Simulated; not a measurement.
# Ba3In: a trial structure relaxed, part 4 of 4

Where does Ba3In go from the start given, AlF3 type (R-3c, No. 167)?

DFT PBE, scalar-relativistic, plane waves, PAW. Earlier steps stand in the parts before.

## Step 5: Variant: ecutwfc 500 eV, xc rpbe

input.yaml

```yaml
crystal:
  lattice:
    - [4.1806259749, 2.413685532, 8.1245659733]
    - [-4.1806259749, 2.413685532, 8.1245659733]
    - [0.0, -4.827371064, 8.1245659733]
  atoms:
    - { symbol: Ba, position: [0.5750279848, 0.9249720152, 0.25] }
    - { symbol: Ba, position: [0.25, 0.5750279848, 0.9249720152] }
    - { symbol: Ba, position: [0.9249720152, 0.25, 0.5750279848] }
    - { symbol: Ba, position: [0.4249720152, 0.0750279848, 0.75] }
    - { symbol: Ba, position: [0.75, 0.4249720152, 0.0750279848] }
    - { symbol: Ba, position: [0.0750279848, 0.75, 0.4249720152] }
    - { symbol: In, position: [0.0, 0.0, 0.0] }
    - { symbol: In, position: [0.5, 0.5, 0.5] }
basis:
  ecutwfc: "500 eV"
kpoints:
  mp_grid: { grid: [6, 6, 6] }
hamiltonian:
  xc: rpbe
scf:
  occupations: { method: gaussian, width: 0.1 }
output:
  forces: true
  eigenvalues: true
  stress: true
```

On the command line:

```sh
$ dft run input.yaml --threads 1 --pin off --max-ram 2560MiB --backend cpu --events-out ev --progress --plain --runs-dir out
```

Output, shortened:

```text
Warning: RAYON_NUM_THREADS=1 ignored (pool sized by the plan → 1); use --threads N
[...]
Pseudopotentials: kind: paw
Pseudopotential: Ba, paw, valence charge 10, recommended cutoff 420 eV (normal), Ba.paw
Pseudopotential: In, paw, valence charge 13, recommended cutoff 420 eV (normal), In.paw
Functional definition: RPBE
[...]
Crystal: 8 atoms, lattice volume = 491.896 Å³
[...]
  atom   5  Ba    -0.01808367     0.03132183     0.00000000
  atom   6  Ba    -0.01808367    -0.03132183    -0.00000000
  atom   7  In     0.00000000     0.00000000    -0.00000000
  atom   8  In     0.00000000    -0.00000000     0.00000000
[...]
--- Stress (GPa, compression-positive) ---
        0.702416       0.000000       0.000000
       -0.000000       0.702416       0.000000
        0.000000       0.000000       0.670938
  P = ⅓ Tr σ = 0.6919 GPa (6.919 kbar)
--- Band table (eV; the first three rows and the last of 32) ---
[...]
```

Run time: 48 s. Hardware: 1 thread of Intel Xeon 6975P-C (Granite Rapids), shared host; peak memory 1.3 GiB.

| run | ending | energy change | pressure (GPa) | gap (eV) | force (eV/Å) | cycles | time |
| --- | --- | --- | --- | --- | --- | --- | --- |
| step 4 | converged | - | 0.0 | 0.00 | 0.00 | - | 4.9 min |
| variant | converged | not comparable | 0.7 | 0.00 | 0.04 | 8 | 48 s |

After a change of functional the difference of the totals has no physical meaning; the pressure goes from 0.0 to 0.7 GPa and the largest force goes from 0.00 to 0.04 eV/Å. The cutoff changed too.

## Step 6: Results

This closing draws on all 4 parts. Changes of volume or cell count from the first structure of part 1.

Formation energies count from the elements, computed with the same settings in runs not shown here.

```
                          quantity                                                                        value
               cell (conventional)  a = 8.361 Å, b = 8.361 Å, c = 24.374 Å, α = 90.00°, β = 90.00°, γ = 120.00°
                       space group                                                               R-3c (No. 167)
                            volume                                                                61.49 Å³/atom
                   gap on the mesh                                                                 none (metal)
formation energy from the elements                                                               -0.085 eV/atom
```

In words: The space group stayed R-3c, and from the first guess the volume went from 37.50 to 61.49 Å³/atom. With -0.08 eV/atom it lies under the elements, which doesn't yet make it stable against other compounds of them.
